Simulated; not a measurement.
# LiBeF3: what a guessed cell relaxes into, part 2 of 2

Aim: relax a trial structure of LiBeF3 and see where it ends.

DFT PBE, scalar-relativistic, plane waves, PAW. The steps go on from the part before.

### Step 4. Final relaxation

The end of the coarse run is made exact in the group found at a tolerance of 0.06 Å and reduced to its primitive cell.

input.yaml

```yaml
crystal:
  lattice:
    - [-2.4712425604, 3.4685788238, 2.3497780178]
    - [2.4712425604, -3.4685788238, 2.3497780178]
    - [2.4712425604, 3.4685788238, -2.3497780178]
  atoms:
    - { symbol: Li, position: [0.2816879106, 0.5316879106, 0.75] }
    - { symbol: Li, position: [0.7183120894, 0.4683120894, 0.25] }
    - { symbol: Be, position: [0.0, 0.0, 0.0] }
    - { symbol: Be, position: [0.5, 0.0, 0.5] }
    - { symbol: F, position: [0.1278524485, 0.8778524485, 0.25] }
    - { symbol: F, position: [0.6900036306, 0.5, 0.6900036306] }
    - { symbol: F, position: [0.3099963694, 0.0, 0.8099963694] }
    - { symbol: F, position: [0.8721475515, 0.1221475515, 0.75] }
    - { symbol: F, position: [0.3099963694, 0.5, 0.3099963694] }
    - { symbol: F, position: [0.6900036306, 0.0, 0.1900036306] }
basis:
  ecutwfc: 420
kpoints:
  mp_grid: { grid: [8, 8, 8] }
hamiltonian:
  xc: pbe
scf:
  occupations: { method: gaussian, width: 0.02 }
output:
  forces: true
  stress: true
  eigenvalues: true
relax:
  adjacent_minimum: "off"
  f_tol: 0.01
  max_steps: 80
  cell: { stress_tol: 0.05 }
```

The run is started by

```console
> dft run input.yaml --threads 1 --pin off --max-ram 2560MiB --backend cpu --events-out ev --progress --plain --runs-dir out
```

The program printed:

```text
Warning: RAYON_NUM_THREADS=1 ignored (pool sized by the plan → 1); use --threads N
Engine: dft, aarch64-unknown-linux-gnu
Pseudopotentials: kind: paw
Pseudopotential: Li, paw, valence charge 3, recommended cutoff 420 eV (normal), Li.paw
Pseudopotential: Be, paw, valence charge 2, recommended cutoff 420 eV (normal), Be.paw
Pseudopotential: F, paw, valence charge 7, recommended cutoff 420 eV (normal), F.paw
Functional definition: PBE
  parameter kappa = 0.804
  parameter beta = 0.06672455060314922
  exchange = pbe_x(kappa = kappa, mu = beta*pi^2/3)
  correlation = pbe_c(beta = beta)
Crystal: 10 atoms, lattice volume = 80.566 Å³
Basis set: ecut = 420 eV, 1561 PW (Γ), exchange–correlation on 72×72×72 points (8 copies of the dense FFT grid, shifted against one another)
Bands: 36, of which v1, the nominal top of the filled ones, is band 26 counted from 1 (25 counted from 0)
Symmetry: 8 space group operations
Space group: Imma (ITA 74), of the structure as read, at distance tolerance 4.3e-5 Å
k-points: 95 of 512
Non-local potential: Li, projectors of the file, l = 0: 3, l = 1: 2, l = 2: 1
Non-local potential: Be, projectors of the file, l = 0: 2, l = 1: 2, l = 2: 1
Non-local potential: F, projectors of the file, l = 0: 2, l = 1: 2, l = 2: 1
PAW form: soft (Blöchl's): semilocal exchange-correlation on the pseudo side does not see the compensation charge
PAW one-centre angular grid: Li, 110 points (default); XC on 64 Gauss nodes
PAW one-centre angular grid: Be, 110 points (default); XC on 64 Gauss nodes
PAW one-centre angular grid: F, 110 points (default); XC on 64 Gauss nodes
Initial density: superposition of atomic densities (neutral atoms: chi_scale 0, normalization atom), corrected by the library's trained network
Initial wavefunctions: pseudopotential atomic-orbital guess
Functional: x = pbe(κ = 0.804, μ = 0.2195149727645171), c = pbe(β = 0.06672455060314922)
SCF iter   1: F=—  HF=-5457.528652 eV  |F-HF|=—  |Δ(HF+E_count)|=         —  Δρ=1.59e-3  dr2=1.31e-3  ethr=1.77e-3  ⟨swp⟩=6.2  Hψ=16504  notcnv=0  defer=4
preconditioner: auto → none  [insulator: Δε(μ)=8.496 eV  Ē_g=20.422 eV  σ=0.020 eV  W_gap=1.00  n_scr=14 (ndim 8)  ℏωp=28.7 eV  f_vac=0.012  D(μ)=0.00/eV (n_scr^D=0)  ε∞_Penn≈3.0]
SCF iter   2: F=—  HF=-5457.529050 eV  |F-HF|=—  |Δ(HF+E_count)|=   3.98e-4  Δρ=1.08e-3  dr2=4.91e-4  ethr=2.52e-6  ⟨swp⟩=2.0  Hψ=6307  notcnv=0  defer=526
SCF iter   3: F=—  HF=-5457.529062 eV  |F-HF|=—  |Δ(HF+E_count)|=   1.17e-5  Δρ=4.21e-4  dr2=3.61e-5  ethr=9.44e-7  ⟨swp⟩=2.0  Hψ=4654  notcnv=0  defer=526
SCF iter   4: F=—  HF=-5457.529171 eV  |F-HF|=—  |Δ(HF+E_count)|=   1.09e-4  Δρ=1.41e-4  dr2=4.67e-6  ethr=6.95e-8  ⟨swp⟩=2.1  Hψ=4722  notcnv=0  defer=526
SCF iter   5: F=—  HF=-5457.529183 eV  |F-HF|=—  |Δ(HF+E_count)|=   1.16e-5  Δρ=6.13e-5  dr2=1.80e-6  ethr=8.98e-9  ⟨swp⟩=2.0  Hψ=5174  notcnv=0  defer=526
SCF iter   6: F=-5457.529182 eV  HF=-5457.529182 eV  |F-HF|=3.63e-8  |Δ(HF+E_count)|=   1.86e-7  Δρ=1.16e-5  dr2=2.63e-8  ethr=1.92e-10  ⟨swp⟩=7.4  Hψ=16817  notcnv=0
SCF 1 converged in 6 iterations: F = -5457.529182 eV  dr2 = 2.63e-8
relax step   1: F+E_penalty+E_count = -5457.52918247 eV  Δ(F+E_penalty+E_count) = +0.000e0 eV  max|allowed force component| = 5.815e-3 eV/Å  Δτ_max = 0.0000 Å  P = +0.138 GPa  Ω = 80.566 Å³  (6 SCF iters, dr2 threshold 1.00e-7 eV, accepted)
Crystal: 10 atoms, lattice volume = 80.605 Å³
Basis set: ecut = 420 eV, 1569 PW (Γ), exchange–correlation on 72×72×72 points (8 copies of the dense FFT grid, shifted against one another)
Initial density: handed on by an earlier stage of this run
Initial wavefunctions: those handed on with the density
iter 1 solved again at ethr=6.09e-9 eV; its pass at ethr=3.10e-3 eV (dr2=3.17e-6 eV) is discarded
SCF iter   1: F=—  HF=-5457.529015 eV  |F-HF|=—  |Δ(HF+E_count)|=         —  Δρ=9.34e-5  dr2=2.78e-6  ethr=6.09e-9  ⟨swp⟩=2.0  Hψ=14159  notcnv=0
preconditioner: auto → none  [insulator: Δε(μ)=8.483 eV  Ē_g=20.412 eV  σ=0.020 eV  W_gap=1.00  n_scr=14 (ndim 8)  ℏωp=28.7 eV  f_vac=0.012  D(μ)=0.00/eV (n_scr^D=0)  ε∞_Penn≈3.0]
SCF iter   2: F=—  HF=-5457.529004 eV  |F-HF|=—  |Δ(HF+E_count)|=   1.15e-5  Δρ=3.73e-5  dr2=3.87e-7  ethr=5.34e-9  ⟨swp⟩=2.0  Hψ=5337  notcnv=0
SCF iter   3: F=-5457.529004 eV  HF=-5457.529004 eV  |F-HF|=8.87e-9  |Δ(HF+E_count)|=   2.09e-8  Δρ=1.76e-5  dr2=7.54e-8  ethr=1.96e-10  ⟨swp⟩=4.9  Hψ=12116  notcnv=0
SCF 2 converged in 3 iterations: F = -5457.529004 eV  dr2 = 7.54e-8
relax step   2: F+E_penalty+E_count = -5457.52900358 eV  Δ(F+E_penalty+E_count) = +1.789e-4 eV  max|allowed force component| = 3.062e-3 eV/Å  Δτ_max = 0.0007 Å  P = +0.072 GPa  Ω = 80.605 Å³  energy of the carried Pulay correction = -2.176e-4 eV  (3 SCF iters, dr2 threshold 1.02e-7 eV, accepted)
Crystal: 10 atoms, lattice volume = 80.651 Å³
iter 1 solved again at ethr=7.59e-9 eV; its pass at ethr=3.10e-3 eV (dr2=3.95e-6 eV) is discarded
SCF iter   1: F=—  HF=-5457.528769 eV  |F-HF|=—  |Δ(HF+E_count)|=         —  Δρ=9.00e-5  dr2=3.40e-6  ethr=7.59e-9  ⟨swp⟩=2.0  Hψ=13252  notcnv=0
preconditioner: auto → none  [insulator: Δε(μ)=8.477 eV  Ē_g=20.406 eV  σ=0.020 eV  W_gap=1.00  n_scr=14 (ndim 8)  ℏωp=28.6 eV  f_vac=0.013  D(μ)=0.00/eV (n_scr^D=0)  ε∞_Penn≈3.0]
SCF iter   2: F=—  HF=-5457.528757 eV  |F-HF|=—  |Δ(HF+E_count)|=   1.18e-5  Δρ=3.23e-5  dr2=4.06e-7  ethr=6.54e-9  ⟨swp⟩=2.0  Hψ=5233  notcnv=0
SCF iter   3: F=—  HF=-5457.528757 eV  |F-HF|=—  |Δ(HF+E_count)|=   1.73e-8  Δρ=1.49e-5  dr2=7.13e-8  ethr=7.81e-10  ⟨swp⟩=2.0  Hψ=5071  notcnv=0
SCF iter   4: F=-5457.528757 eV  HF=-5457.528757 eV  |F-HF|=6.94e-10  |Δ(HF+E_count)|=   2.42e-8  Δρ=3.03e-6  dr2=2.77e-9  ethr=2.64e-11  ⟨swp⟩=4.2  Hψ=10429  notcnv=0
SCF 3 converged in 4 iterations: F = -5457.528757 eV  dr2 = 2.77e-9
relax step   3: F+E_penalty+E_count = -5457.52875741 eV  Δ(F+E_penalty+E_count) = +2.462e-4 eV  max|allowed force component| = 1.704e-3 eV/Å  Δτ_max = 0.0003 Å  P = -0.004 GPa  Ω = 80.651 Å³  energy of the carried Pulay correction = -4.762e-4 eV  (4 SCF iters, dr2 threshold 1.37e-8 eV, accepted)
Initial wavefunctions: pseudopotential atomic-orbital guess (no wavefunctions were taken with the density)
iter 1 solved again at ethr=4.77e-7 eV; its pass at ethr=3.10e-3 eV (dr2=2.48e-4 eV) is discarded
SCF iter   1: F=—  HF=-5457.529322 eV  |F-HF|=—  |Δ(HF+E_count)|=         —  Δρ=2.38e-5  dr2=4.06e-8  ethr=4.77e-7  ⟨swp⟩=2.7  Hψ=23677  notcnv=0
eigensolver tolerance schedule: the retry pair's looser diagonalisation over-reported the residual by 6107.70 of it (diagonalisation noise at 15.50 of the residual, at the tolerance the schedule requests for it); recorded, not acted on — ethr = c·dr2/N_el stays at c = 1.0e-1
preconditioner: auto → none  [insulator: Δε(μ)=8.478 eV  Ē_g=20.406 eV  σ=0.020 eV  W_gap=1.00  n_scr=14 (ndim 8)  ℏωp=28.6 eV  f_vac=0.012  D(μ)=0.00/eV (n_scr^D=0)  ε∞_Penn≈3.0]
SCF iter   2: F=—  HF=-5457.529313 eV  |F-HF|=—  |Δ(HF+E_count)|=   8.20e-6  Δρ=1.11e-5  dr2=1.42e-8  ethr=7.80e-11  ⟨swp⟩=2.1  Hψ=5904  notcnv=0
SCF iter   3: F=—  HF=-5457.529314 eV  |F-HF|=—  |Δ(HF+E_count)|=   6.60e-7  Δρ=5.30e-6  dr2=1.85e-9  ethr=2.73e-11  ⟨swp⟩=2.0  Hψ=5121  notcnv=0
SCF iter   4: F=-5457.529314 eV  HF=-5457.529314 eV  |F-HF|=2.82e-11  |Δ(HF+E_count)|=   1.76e-7  Δρ=4.22e-7  dr2=9.71e-11  ethr=1.00e-12  ⟨swp⟩=2.2  Hψ=11677  notcnv=0
SCF 4 converged in 4 iterations: F = -5457.529314 eV  dr2 = 9.71e-11
relax step   4: F+E_penalty+E_count = -5457.52931423 eV  Δ(F+E_penalty+E_count) = -5.568e-4 eV  max|allowed force component| = 1.737e-3 eV/Å  Δτ_max = 0.0000 Å  P = +0.010 GPa  Ω = 80.651 Å³  stress off target by 1.28e-2 GPa  SCF on the basis re-selected at this cell (its energy is not comparable with the rows above)  (4 SCF iters)
basis re-selected at this cell: Δ(F+E_penalty+E_count) = -5.568e-4 eV, ΔP = +0.014 GPa vs the last step (what re-selecting the basis moved, of the pressure what is left beyond the Pulay correction that the steps carried, after the strain that the cell walked since its last selection, with what the two solves' SCF thresholds leave and, on support functions, any second-order correction that the steps lacked; it is no measure of the basis error at this ecutwfc). This SCF's stress stands 1.28e-2 GPa from its target on what of the cell is left free (relax.cell.stress_tol is 5.00e-2 GPa) and its largest allowed force component is 1.74e-3 eV/Å (relax.f_tol is 1.00e-2 eV/Å): within both
SCF converged after 4 iterations
Free energy (F): -5457.529314 eV
Harris-Foulkes:  -5457.529314 eV  (|F-HF|=2.82e-11)
Internal energy: -5457.529314 eV  (E = F + TS)
E sigma→0 (E₀):  -5457.529314 eV
Fermi energy:    6.628810 eV
--- Per-component energies (eV) ---
  E_band       = -366.619231
  E_kinetic    = 1329.806671
  E_local      = -3461.738614  (includes V_loc(G=0)·N_el)
  E_nonlocal   = 381.971466
  E_hartree    = 1247.889833
  E_xc         = -541.888755
  E_vxc        = -685.957288  (∫ρ·V_xc dr)
  E_paw        = -1365.650117  (= ΣΔE_a)
  E_vpaw       = -426.493398  (= ΣTr[D̂ρ^β])
  E_aug_tail   = 0.012611  (compensation charges beyond the density's cutoff)
  E_ewald      = -3047.932409
  E_smearing   = -0.000000  (= −TS)
  E_closure    = 0.000000  (closes the sum)
  Σ components = -5457.529314   (vs F -5457.529314, Δ=0.00e0)
--- Forces (eV/Å), atoms counted from 1 ---
  atom   1  Li     0.00000000     0.00000000     0.00173656
  atom   2  Li     0.00000000    -0.00000000    -0.00173656
  atom   3  Be     0.00000000    -0.00000000     0.00000000
  atom   4  Be     0.00000000     0.00000000     0.00000000
  atom   5  F      0.00000000    -0.00000000     0.00020211
  atom   6  F      0.00000000    -0.00004671    -0.00000000
  atom   7  F     -0.00000000     0.00004671    -0.00000000
  atom   8  F      0.00000000     0.00000000    -0.00020211
  atom   9  F      0.00000000     0.00004671     0.00000000
  atom  10  F     -0.00000000    -0.00004671     0.00000000
  max |Σ_I F_I| component: 4.34e-19 eV/Å
--- Stress (GPa, compression-positive) ---
        0.006208       0.000000      -0.000000
        0.000000       0.009701       0.000000
       -0.000000       0.000000       0.012764
  P = ⅓ Tr σ = 0.0096 GPa (0.096 kbar)
--- Band table (eV; the first three rows and the last of 95) ---
  k-point 0: bands = ["-39.3054", "-39.2964", "-19.3340", "-18.2722", "-18.2334", "-17.7662", "-17.6300", "-17.4564", "-3.4002", "-2.5091", "-1.9825", "-1.7152", "-1.1923", "-1.0458", "-1.0235", "0.7823", "1.1626", "1.3214", "1.3335", "1.3664", "1.5399", "1.6850", "1.9648", "2.0400", "2.2139", "2.3284", "10.8676", "14.5418", "15.1402", "15.1404", "16.2996", "16.6897", "17.1767", "17.7306", "17.8727", "18.2180"]
  k-point 1: bands = ["-39.3050", "-39.2967", "-19.2944", "-18.2702", "-18.2546", "-17.7872", "-17.6379", "-17.4684", "-3.3204", "-2.3787", "-2.0162", "-1.7182", "-1.1381", "-0.9743", "-0.8548", "0.7197", "1.0428", "1.1179", "1.2300", "1.4361", "1.5444", "1.6616", "1.9178", "2.0182", "2.1403", "2.2797", "11.0647", "14.6110", "15.0865", "15.2990", "16.3630", "16.7168", "17.2006", "17.5798", "17.7580", "18.1128"]
  k-point 2: bands = ["-39.3040", "-39.2976", "-19.1800", "-18.3850", "-18.2035", "-17.8439", "-17.6477", "-17.5018", "-3.1028", "-2.1082", "-2.0093", "-1.6578", "-0.9827", "-0.7809", "-0.4633", "0.4016", "0.6807", "0.8691", "1.1098", "1.3872", "1.5228", "1.5550", "1.6509", "1.9999", "2.0633", "2.1975", "11.5902", "14.3879", "15.3236", "15.7005", "16.5194", "16.7966", "17.1712", "17.2756", "17.7838", "17.9907"]
  k-point 94: bands = ["-39.3035", "-39.2978", "-18.8676", "-18.4605", "-18.4106", "-17.8957", "-17.6251", "-17.5935", "-2.8209", "-1.8912", "-1.5440", "-1.3123", "-0.7278", "-0.6052", "-0.4772", "0.1749", "0.6519", "0.7809", "0.8311", "1.2400", "1.2478", "1.4212", "1.4536", "1.5440", "1.7573", "2.3627", "13.0569", "14.0872", "14.3894", "14.6555", "16.2484", "16.5479", "17.4157", "17.5471", "17.6661", "18.2151"]
--- Relaxed structure (3 steps of the walk, 3 accepted, 1 SCFs on fresh bases) ---
  F+E_penalty+E_count = -5457.52931423 eV   max|allowed force component| = 1.737e-3 eV/Å   (the final SCF, on the basis selected at the relaxed cell)
  cell:  # Å, volume = 80.6509 Å³
    - [-2.4716483393315207, 3.4697092949365556, 2.3510917100381983]
    - [2.4716483393315207, -3.4697092949365556, 2.3510917100381983]
    - [2.4716483393315207, 3.4697092949365556, -2.3510917100381983]
  atoms:
    - { symbol: Li, position: [0.2818012221932534, 0.5318012221932533, 0.75] }
    - { symbol: Li, position: [0.7181987778067467, 0.4681987778067467, 0.24999999999999997] }
    - { symbol: Be, position: [9.581541446377202e-22, 1.1535155281397586e-21, -1.9536138350203794e-22] }
    - { symbol: Be, position: [0.49999999999999994, 1.1535155281397586e-21, 0.49999999999999994] }
    - { symbol: F, position: [0.12768368413064357, 0.8776836841306436, 0.25] }
    - { symbol: F, position: [0.6899407609896305, 0.5, 0.6899407609896305] }
    - { symbol: F, position: [0.31005923901036936, -2.7755575615628914e-17, 0.8100592390103694] }
    - { symbol: F, position: [0.8723163158693564, 0.12231631586935646, 0.75] }
    - { symbol: F, position: [0.31005923901036947, 0.5, 0.31005923901036947] }
    - { symbol: F, position: [0.6899407609896305, 0.0, 0.18994076098963053] }
```

Wall time 1.7 min (1 thread of Arm Neoverse N1, shared host); peak memory 0.49 GiB.

Relaxation path:

```
step  energy from step 1 (eV/cell)  largest force component (eV/Å)  pressure (GPa)  volume (Å³)
   1                        0.0000                          0.0058            0.14        80.57
   2                        0.0002                          0.0031            0.07        80.61
   3                        0.0004                          0.0017            0.00        80.65
   4                       -0.0001                          0.0017            0.01        80.65
```

Step 1 is the start. Step 4 repeats the geometry before it on a plane-wave basis chosen anew for that cell, so its energy need not be comparable with the rows above.

Lengths and angles in the start's conventional setting:

|  | before | after | change |
| --- | --- | --- | --- |
| a (Å) | 4.942 | 4.943 | 0.0 % |
| b (Å) | 6.937 | 6.939 | 0.0 % |
| c (Å) | 4.700 | 4.702 | +0.1 % |
| volume (Å³/atom) | 8.06 | 8.07 | +0.1 % |
| shortest distance (Å) | 1.755 | 1.756 | 0.0 % |
| space group (0.01 Å) | Imma | Imma | same |

Forces and stress were held to the start's 8 operations: a distortion of lower symmetry was not tested.

### Step 5. The same system, input altered

input.yaml

```yaml
crystal:
  lattice:
    - [-2.4716483393, 3.4697092949, 2.35109171]
    - [2.4716483393, -3.4697092949, 2.35109171]
    - [2.4716483393, 3.4697092949, -2.35109171]
  atoms:
    - { symbol: Li, position: [0.2818012222, 0.5318012222, 0.75] }
    - { symbol: Li, position: [0.7181987778, 0.4681987778, 0.25] }
    - { symbol: Be, position: [0.0, 0.0, 0.0] }
    - { symbol: Be, position: [0.5, 0.0, 0.5] }
    - { symbol: F, position: [0.1276836841, 0.8776836841, 0.25] }
    - { symbol: F, position: [0.689940761, 0.5, 0.689940761] }
    - { symbol: F, position: [0.310059239, 0.0, 0.810059239] }
    - { symbol: F, position: [0.8723163159, 0.1223163159, 0.75] }
    - { symbol: F, position: [0.310059239, 0.5, 0.310059239] }
    - { symbol: F, position: [0.689940761, 0.0, 0.189940761] }
basis:
  ecutwfc: 420
kpoints:
  mp_grid: { grid: [8, 8, 8] }
hamiltonian:
  xc: pbe
scf:
  occupations: { method: gaussian, width: 0.02 }
output:
  forces: true
  eigenvalues: true
  stress: true
total_charge: 1
```

The run is started by

```console
> dft run input.yaml --threads 1 --pin off --max-ram 2560MiB --backend cpu --events-out ev --progress --plain --runs-dir out
```

The program printed, shortened:

```text
Warning: RAYON_NUM_THREADS=1 ignored (pool sized by the plan → 1); use --threads N
[...]
[... 5 set-up lines as earlier in the session ...]
[...]
Crystal: 10 atoms, lattice volume = 80.651 Å³
Basis set: ecut = 420 eV, 1569 PW (Γ), exchange–correlation on 72×72×72 points (8 copies of the dense FFT grid, shifted against one another)
Bands: 36, of which v1, the nominal top of the filled ones, is band 26 counted from 1 (25 counted from 0)
[... 2 set-up lines as earlier in the session ...]
k-points: 95 of 512
[...]
SCF converged after 9 iterations
Free energy (F): -5459.469249 eV
[...]
E sigma→0 (E₀):  -5459.468342 eV
Entropy (-TS):   -0.001813 eV (-0.181 meV/atom)
Fermi energy:    1.592084 eV
[...]
--- Forces (eV/Å), atoms counted from 1 ---
  atom   1  Li     0.00000000    -0.00000000    -0.03041123
  atom   2  Li     0.00000000     0.00000000     0.03041123
  atom   3  Be     0.00000000    -0.00000000    -0.00000000
  atom   4  Be     0.00000000    -0.00000000     0.00000000
  atom   5  F      0.00000000    -0.00000000    -0.06231681
  atom   6  F      0.00000000     0.17926185     0.00000000
  atom   7  F      0.00000000    -0.17926185    -0.00000000
  atom   8  F      0.00000000     0.00000000     0.06231681
[...]
--- Stress (GPa, compression-positive) ---
        6.954193      -0.000000       0.000000
       -0.000000      10.051179       0.000000
        0.000000       0.000000       8.424524
  P = ⅓ Tr σ = 8.4766 GPa (84.766 kbar)
--- Band table (eV; the first three rows and the last of 95) ---
[...]
```

It took 31 s on 1 thread of Arm Neoverse N1, shared host; peak memory 0.47 GiB.

### Step 6. A look at that input

The run converged and reported no error. Convergence says nothing about whether the input makes sense.

Look at the input: total_charge is 1. The typed charge changes the electron count, so this is no longer the system that was meant.

The way back: delete total_charge (the default then holds).

| run | ending | energy change | pressure (GPa) | gap (eV) | force (eV/Å) | cycles | time |
| --- | --- | --- | --- | --- | --- | --- | --- |
| step 4 | converged | - | 0.0 | 8.48 | 0.00 | - | 1.7 min |
| altered | converged | not comparable | 8.5 | 0.00 | 0.18 | 9 | 31 s |

A change of charge puts the total energy on another scale; the pressure goes from 0.0 to 8.5 GPa, the Fermi level moves into a band, so no gap parts filled from empty levels (it was 8.48 eV) and the largest force goes from 0.00 to 0.18 eV/Å. A charged periodic cell is neutralised by a uniform background, so its energy and pressure also depend on the cell's size.

### Step 7. Results

This closing draws on all 2 parts. Changes of volume or cell count from the first structure of part 1.

| quantity | value |
| --- | --- |
| symmetry at the end (tolerance 0.02 Å) | space group Imma (No. 74) |
| conventional cell | a = 4.943 Å, b = 6.939 Å, c = 4.702 Å, α = 90.00°, β = 90.00°, γ = 90.00° |
| volume | 8.07 Å³/atom |
| energy over the elements (uncorrected; H, N, O, F and Cl as molecules) | -2.91 eV/atom |
| gap on the mesh | 8.48 eV |

What this shows: The space group Imma (No. 74) is kept, and the volume per atom shrinks by 7.5 % from the first guess. A negative formation energy is needed for stability but isn't enough; other structures and compounds were not set against it here. No finished test with a distortion of lower symmetry is shown, so the end may be a saddle point.
